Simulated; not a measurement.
# C4H9NOS: energies up the ladder, part 2 of 4

Aim: energies up the ladder, for C4H9NOS, with the cost of each level.

Gaussian bases. Earlier steps stand in the parts before.

**3. Relaxation, PBE0-D4/def2-TZVP**

Contents of input.yaml:

```yaml
crystal:
  periodic: [false, false, false]
  atoms:
    - { symbol: C, position_ang: [-0.72468116, 1.35233246, -1.32989312] }
    - { symbol: "N", position_ang: [0.41891049, 0.53877567, -0.97144285] }
    - { symbol: C, position_ang: [1.51000963, 1.31901877, -0.42120574] }
    - { symbol: C, position_ang: [0.84521197, -0.35182358, -2.03265249] }
    - { symbol: O, position_ang: [0.62495649, -1.88392345, 0.86879289] }
    - { symbol: C, position_ang: [-0.1654966, -1.11596283, 1.27414486] }
    - { symbol: S, position_ang: [-1.24514387, -0.17747396, 1.94198042] }
    - { symbol: H, position_ang: [-1.55308865, 0.70730825, -1.68762809] }
    - { symbol: H, position_ang: [-0.503707, 2.10395126, -2.13543343] }
    - { symbol: H, position_ang: [-1.08840981, 1.90534494, -0.43905897] }
    - { symbol: H, position_ang: [1.15552405, 1.89873795, 0.4560801] }
    - { symbol: H, position_ang: [2.32265641, 0.64510613, -0.08035074] }
    - { symbol: H, position_ang: [1.95304551, 2.04532902, -1.15540333] }
    - { symbol: H, position_ang: [-0.00982276, -0.97032116, -2.37389774] }
    - { symbol: H, position_ang: [1.62992914, -1.03924271, -1.65605668] }
    - { symbol: H, position_ang: [1.25728616, 0.18613325, -2.92887509] }
basis:
  gaussian: { orbitals: def2-TZVP }
hamiltonian:
  xc: pbe0
  dispersion: d4
relax:
  f_tol: 0.004
  max_steps: 150
```

Command:

```sh
$ dft run input.yaml --threads 4 --pin off --max-ram 10240MiB --backend cpu --events-out ev --progress --plain --runs-dir out
```

Output:

```text
Warning: RAYON_NUM_THREADS=4 ignored (pool sized by the plan → 4); use --threads N
The last accepted step is kept in <dir> (removed where the run ends without a failure and the disk answers)
Engine: dft, aarch64-unknown-linux-gnu
Functional definition: PBE0
  parameter a = 0.25
  parameter kappa = 0.804
  parameter beta = 0.06672455060314922
  exchange = (1 - a)*pbe_x(kappa = kappa, mu = beta*pi^2/3) + a*exact_x
  correlation = pbe_c(beta = beta)
1693 factors; their error is unknown
mean field evaluation 1: about -18645.5597 eV, gradient 7.4e1 eV
mean field evaluation 2: about -18622.4673 eV, gradient 1.2e2 eV
mean field evaluation 4: about -18657.4460 eV, gradient 8.6e0 eV
mean field evaluation 8: about -18657.5891 eV, gradient 1.8e-1 eV
mean field evaluation 16: about -18657.6078 eV, gradient 7.3e-3 eV
mean field -18657.60782843 eV, -685.6544411140 hartree, gradient 2.2e-5 eV, S^2 0.000000; 0 other end points of the search recorded, 0 dependent functions left out
the calculation of the forces begins
reference -18657.60786368 eV, -685.6544424093 hartree; 32, 32 occupied and 245, 245 virtual orbitals, 1693 factors
relax step   1: F+E_penalty+E_count = -18657.92791239 eV  Δ(F+E_penalty+E_count) = +0.000e0 eV  max|allowed force component| = 1.509e0 eV/Å  Δτ_max = 0.0000 Å  (33 SCF iters, accepted)
these checks for a lower state are left out or cut short: starts, cluster_reference, orbital_swaps, neighbouring_geometries, increment
1693 factors; their error is unknown
mean field -18657.70554581 eV, -685.6580321613 hartree, gradient 2.6e-5 eV, S^2 0.000000; 0 other end points of the search recorded, 0 dependent functions left out
the calculation of the forces begins
reference -18657.70558140 eV, -685.6580334692 hartree; 32, 32 occupied and 245, 245 virtual orbitals, 1693 factors
relax step   2: F+E_penalty+E_count = -18658.01332799 eV  Δ(F+E_penalty+E_count) = -8.542e-2 eV  max|allowed force component| = 3.055e-1 eV/Å  Δτ_max = 0.1570 Å  (34 SCF iters, accepted)
these checks for a lower state are left out or cut short: starts, cluster_reference, orbital_swaps, neighbouring_geometries, increment
1693 factors; their error is unknown
mean field evaluation 32: about -18657.7035 eV, gradient 3.3e-4 eV
mean field -18657.70344939 eV, -685.6579551196 hartree, gradient 2.1e-5 eV, S^2 0.000000; 0 other end points of the search recorded, 0 dependent functions left out
the calculation of the forces begins
reference -18657.70348448 eV, -685.6579564090 hartree; 32, 32 occupied and 245, 245 virtual orbitals, 1693 factors
relax step   3: F+E_penalty+E_count = -18658.01951593 eV  Δ(F+E_penalty+E_count) = -6.188e-3 eV  max|allowed force component| = 2.175e-1 eV/Å  Δτ_max = 0.1375 Å  (34 SCF iters, accepted)
[... from here on, the SCF cycles and remarks between the steps are left out ...]
relax step   4: F+E_penalty+E_count = -18658.02313676 eV  Δ(F+E_penalty+E_count) = -3.621e-3 eV  max|allowed force component| = 2.029e-1 eV/Å  Δτ_max = 0.0873 Å  (34 SCF iters, accepted)
relax step   5: F+E_penalty+E_count = -18658.02403521 eV  Δ(F+E_penalty+E_count) = -8.984e-4 eV  max|allowed force component| = 1.492e-1 eV/Å  Δτ_max = 0.0217 Å  (35 SCF iters, accepted)
relax step   6: F+E_penalty+E_count = -18658.02533054 eV  Δ(F+E_penalty+E_count) = -1.295e-3 eV  max|allowed force component| = 1.365e-1 eV/Å  Δτ_max = 0.0274 Å  (35 SCF iters, accepted)
relax step   7: F+E_penalty+E_count = -18658.02593357 eV  Δ(F+E_penalty+E_count) = -6.030e-4 eV  max|allowed force component| = 1.779e-2 eV/Å  Δτ_max = 0.0150 Å  (34 SCF iters, accepted)
relax step   8: F+E_penalty+E_count = -18658.02600015 eV  Δ(F+E_penalty+E_count) = -6.658e-5 eV  max|allowed force component| = 2.915e-2 eV/Å  Δτ_max = 0.0171 Å  (34 SCF iters, accepted)
relax step   9: F+E_penalty+E_count = -18658.02603963 eV  Δ(F+E_penalty+E_count) = -3.948e-5 eV  max|allowed force component| = 2.970e-2 eV/Å  Δτ_max = 0.0150 Å  (35 SCF iters, accepted)
relax step  10: F+E_penalty+E_count = -18658.02606651 eV  Δ(F+E_penalty+E_count) = -2.688e-5 eV  max|allowed force component| = 1.606e-2 eV/Å  Δτ_max = 0.0154 Å  (34 SCF iters, accepted)
relax step  11: F+E_penalty+E_count = -18658.02596494 eV  Δ(F+E_penalty+E_count) = +1.016e-4 eV  max|allowed force component| = 7.314e-2 eV/Å  Δτ_max = 0.0677 Å  (33 SCF iters, rejected (line search))
relax step  12: F+E_penalty+E_count = -18658.02611953 eV  Δ(F+E_penalty+E_count) = -5.302e-5 eV  max|allowed force component| = 1.555e-2 eV/Å  Δτ_max = 0.0337 Å  (33 SCF iters, accepted)
relax step  13: F+E_penalty+E_count = -18658.02600389 eV  Δ(F+E_penalty+E_count) = +1.156e-4 eV  max|allowed force component| = 1.119e-1 eV/Å  Δτ_max = 0.0576 Å  (33 SCF iters, rejected (line search))
relax step  14: F+E_penalty+E_count = -18658.02615015 eV  Δ(F+E_penalty+E_count) = -3.062e-5 eV  max|allowed force component| = 1.837e-2 eV/Å  Δτ_max = 0.0199 Å  (34 SCF iters, accepted)
relax step  15: F+E_penalty+E_count = -18658.02610692 eV  Δ(F+E_penalty+E_count) = +4.323e-5 eV  max|allowed force component| = 8.335e-2 eV/Å  Δτ_max = 0.0489 Å  (33 SCF iters, rejected (line search))
relax step  16: F+E_penalty+E_count = -18658.02618256 eV  Δ(F+E_penalty+E_count) = -3.241e-5 eV  max|allowed force component| = 8.685e-3 eV/Å  Δτ_max = 0.0238 Å  (34 SCF iters, accepted)
relax step  17: F+E_penalty+E_count = -18658.02618817 eV  Δ(F+E_penalty+E_count) = -5.616e-6 eV  max|allowed force component| = 2.044e-2 eV/Å  Δτ_max = 0.0244 Å  (34 SCF iters, accepted)
relax step  18: F+E_penalty+E_count = -18658.02619930 eV  Δ(F+E_penalty+E_count) = -1.113e-5 eV  max|allowed force component| = 5.166e-2 eV/Å  Δτ_max = 0.0237 Å  (34 SCF iters, accepted)
relax step  19: F+E_penalty+E_count = -18658.02622912 eV  Δ(F+E_penalty+E_count) = -2.982e-5 eV  max|allowed force component| = 1.858e-2 eV/Å  Δτ_max = 0.0038 Å  (36 SCF iters, accepted)
relax step  20: F+E_penalty+E_count = -18658.02624254 eV  Δ(F+E_penalty+E_count) = -1.341e-5 eV  max|allowed force component| = 1.053e-3 eV/Å  Δτ_max = 0.0056 Å  (35 SCF iters, accepted)
relax step  21: F+E_penalty+E_count = -18658.02625559 eV  Δ(F+E_penalty+E_count) = -1.306e-5 eV  max|allowed force component| = 1.199e-3 eV/Å  Δτ_max = 0.0155 Å  (34 SCF iters, accepted)
relax step  22: F+E_penalty+E_count = -18658.02539464 eV  Δ(F+E_penalty+E_count) = +8.610e-4 eV  max|allowed force component| = 2.668e-1 eV/Å  Δτ_max = 0.1134 Å  (34 SCF iters, rejected (line search))
relax step  23: F+E_penalty+E_count = -18658.02627111 eV  Δ(F+E_penalty+E_count) = -1.552e-5 eV  max|allowed force component| = 6.796e-3 eV/Å  Δτ_max = 0.0215 Å  (34 SCF iters, accepted)
relax step  24: F+E_penalty+E_count = -18658.02624861 eV  Δ(F+E_penalty+E_count) = +2.250e-5 eV  max|allowed force component| = 5.880e-2 eV/Å  Δτ_max = 0.0471 Å  (33 SCF iters, rejected (line search))
relax step  25: F+E_penalty+E_count = -18658.02628175 eV  Δ(F+E_penalty+E_count) = -1.064e-5 eV  max|allowed force component| = 1.069e-2 eV/Å  Δτ_max = 0.0209 Å  (34 SCF iters, accepted)
relax step  26: F+E_penalty+E_count = -18658.02627801 eV  Δ(F+E_penalty+E_count) = +3.737e-6 eV  max|allowed force component| = 2.857e-2 eV/Å  Δτ_max = 0.0278 Å  (34 SCF iters, rejected (line search))
relax step  27: F+E_penalty+E_count = -18658.02628913 eV  Δ(F+E_penalty+E_count) = -7.380e-6 eV  max|allowed force component| = 6.044e-3 eV/Å  Δτ_max = 0.0136 Å  (35 SCF iters, accepted)
relax step  28: F+E_penalty+E_count = -18658.02629636 eV  Δ(F+E_penalty+E_count) = -7.225e-6 eV  max|allowed force component| = 4.160e-3 eV/Å  Δτ_max = 0.0231 Å  (33 SCF iters, accepted)
relax step  29: F+E_penalty+E_count = -18658.02629487 eV  Δ(F+E_penalty+E_count) = +1.490e-6 eV  max|allowed force component| = 2.514e-2 eV/Å  Δτ_max = 0.0249 Å  (34 SCF iters, rejected (line search))
relax step  30: F+E_penalty+E_count = -18658.02630043 eV  Δ(F+E_penalty+E_count) = -4.077e-6 eV  max|allowed force component| = 6.160e-3 eV/Å  Δτ_max = 0.0123 Å  (35 SCF iters, accepted)
relax step  31: F+E_penalty+E_count = -18658.02630137 eV  Δ(F+E_penalty+E_count) = -9.389e-7 eV  max|allowed force component| = 7.271e-3 eV/Å  Δτ_max = 0.0069 Å  (35 SCF iters, accepted)
relax step  32: F+E_penalty+E_count = -18658.02630268 eV  Δ(F+E_penalty+E_count) = -1.308e-6 eV  max|allowed force component| = 4.962e-3 eV/Å  Δτ_max = 0.0073 Å  (35 SCF iters, accepted)
relax step  33: F+E_penalty+E_count = -18658.02630329 eV  Δ(F+E_penalty+E_count) = -6.131e-7 eV  max|allowed force component| = 2.036e-3 eV/Å  Δτ_max = 0.0075 Å  (35 SCF iters, accepted)
these checks for a lower state are left out or cut short: starts, cluster_reference, orbital_swaps, neighbouring_geometries, increment
1693 factors; their error is unknown
mean field -18657.71726916 eV, -685.6584629867 hartree, gradient 1.6e-5 eV, S^2 0.000000; 0 other end points of the search recorded, 0 dependent functions left out
the calculation of the forces begins
reference -18657.71730452 eV, -685.6584642859 hartree; 32, 32 occupied and 245, 245 virtual orbitals, 1693 factors
relax step  34: F+E_penalty+E_count = -18658.02630337 eV  Δ(F+E_penalty+E_count) = -7.827e-8 eV  max|allowed force component| = 7.955e-4 eV/Å  Δτ_max = 0.0051 Å  (36 SCF iters, accepted)
1693 factors; their error is unknown
mean field evaluation 256: about -18657.7173 eV, gradient 3.0e-4 eV
mean field -18657.71726916 eV, -685.6584629867 hartree, gradient 1.6e-5 eV, S^2 0.000000; 1 other end points of the search recorded, 0 dependent functions left out
the calculation of the forces begins
reference -18657.71730452 eV, -685.6584642859 hartree; 32, 32 occupied and 245, 245 virtual orbitals, 1693 factors
Total energy: -18658.02633872 eV, -685.6698210836 hartree
Atom 0 at    -0.696025     1.393955    -1.357663 Å, force     0.000021     0.000010     0.000005 eV/Å
Atom 1 at     0.401078     0.541374    -0.973314 Å, force    -0.000137     0.000081    -0.000019 eV/Å
Atom 2 at     1.509191     1.302097    -0.450274 Å, force    -0.000026     0.000012    -0.000017 eV/Å
Atom 3 at     0.812657    -0.324348    -2.051017 Å, force     0.000027     0.000022     0.000061 eV/Å
Atom 4 at     0.781572    -1.795039     1.108346 Å, force     0.000355    -0.000786     0.000072 eV/Å
Atom 5 at    -0.152355    -1.199395     1.424972 Å, force     0.000551     0.000400    -0.000357 eV/Å
Atom 6 at    -1.421163    -0.435079     1.911784 Å, force    -0.000796     0.000271     0.000245 eV/Å
Atom 7 at    -1.539055     0.786216    -1.694179 Å, force     0.000024     0.000008     0.000002 eV/Å
Atom 8 at    -0.430822     2.093029    -2.172142 Å, force    -0.000015     0.000021    -0.000010 eV/Å
Atom 9 at    -1.025678     1.983609    -0.499089 Å, force    -0.000012    -0.000010     0.000010 eV/Å
Atom 10 at     1.179530     1.899736     0.403038 Å, force     0.000003     0.000002     0.000006 eV/Å
Atom 11 at     2.296171     0.625147    -0.109924 Å, force     0.000020     0.000008    -0.000013 eV/Å
Atom 12 at     1.948278     1.988327    -1.197766 Å, force    -0.000006    -0.000007    -0.000014 eV/Å
Atom 13 at    -0.035549    -0.922527    -2.391793 Å, force     0.000001     0.000003     0.000021 eV/Å
Atom 14 at     1.590851    -1.006445    -1.701622 Å, force    -0.000017    -0.000020     0.000006 eV/Å
Atom 15 at     1.208499     0.232634    -2.920258 Å, force     0.000008    -0.000014     0.000002 eV/Å
Dipole moment:    -0.039200     0.168263    -0.124330 e Å
```

Run time: 4.4 min. Hardware: 4 threads of Arm Neoverse V1, shared host; peak memory 0.87 GiB.

Relaxation path:

```csv
step,E - E(step 1) (eV),largest force component (eV/Å)
1,0.0000,1.5094
2,-0.0854,0.3055
3,-0.0916,0.2175
4,-0.0952,0.2029
5,-0.0961,0.1492
6,-0.0974,0.1365
7,-0.0980,0.0178
8,-0.0981,0.0291
9,-0.0981,0.0297
10,-0.0982,0.0161
11,-0.0981,0.0731
12,-0.0982,0.0155
13,-0.0981,0.1119
14,-0.0982,0.0184
15,-0.0982,0.0833
16,-0.0983,0.0087
17,-0.0983,0.0204
18,-0.0983,0.0517
19,-0.0983,0.0186
20,-0.0983,0.0011
21,-0.0983,0.0012
22,-0.0975,0.2668
23,-0.0984,0.0068
24,-0.0983,0.0588
25,-0.0984,0.0107
26,-0.0984,0.0286
27,-0.0984,0.0060
28,-0.0984,0.0042
29,-0.0984,0.0251
30,-0.0984,0.0062
31,-0.0984,0.0073
32,-0.0984,0.0050
33,-0.0984,0.0020
34,-0.0984,0.0008
```

Step 1 is the start. Steps 11, 13, 15, 22, 24, 26, 29 were tried and not accepted.

Before: Bond lengths: C1–N2 1.449 Å, N2–C3 1.450 Å, N2–C4 1.450 Å, O5–C6 1.174 Å, C6–S7 1.579 Å, C1–H8 1.109 Å, C1–H9 1.124 Å, C1–H10 1.110 Å, C3–H11 1.110 Å, C3–H12 1.109 Å, C3–H13 1.124 Å, C4–H14 1.109 Å, C4–H15 1.109 Å, C4–H16 1.124 Å. Angles (14 of 22 angles, heavy atoms first): C1–N2–C3 112.7°, C1–N2–C4 113.3°, C3–N2–C4 112.8°, O5–C6–S7 174.4°, N2–C1–H8 110.0°, N2–C1–H9 113.4°, N2–C1–H10 109.9°, N2–C3–H11 109.9°, N2–C3–H12 109.9°, N2–C3–H13 113.4°, N2–C4–H14 109.9°, N2–C4–H15 109.9°, N2–C4–H16 113.4°, H8–C1–H9 107.7°.

After: Bond lengths: C1–N2 1.442 Å, N2–C3 1.442 Å, N2–C4 1.442 Å, O5–C6 1.152 Å, C6–S7 1.559 Å, C1–H8 1.092 Å, C1–H9 1.106 Å, C1–H10 1.092 Å, C3–H11 1.093 Å, C3–H12 1.092 Å, C3–H13 1.106 Å, C4–H14 1.092 Å, C4–H15 1.092 Å, C4–H16 1.106 Å. Angles (14 of 22 angles, heavy atoms first): C1–N2–C3 111.7°, C1–N2–C4 111.9°, C3–N2–C4 111.6°, O5–C6–S7 177.4°, N2–C1–H8 109.9°, N2–C1–H9 112.8°, N2–C1–H10 109.8°, N2–C3–H11 109.9°, N2–C3–H12 109.9°, N2–C3–H13 112.8°, N2–C4–H14 109.9°, N2–C4–H15 109.8°, N2–C4–H16 112.8°, H8–C1–H9 108.1°.

(Continued in part 3 of 4.)
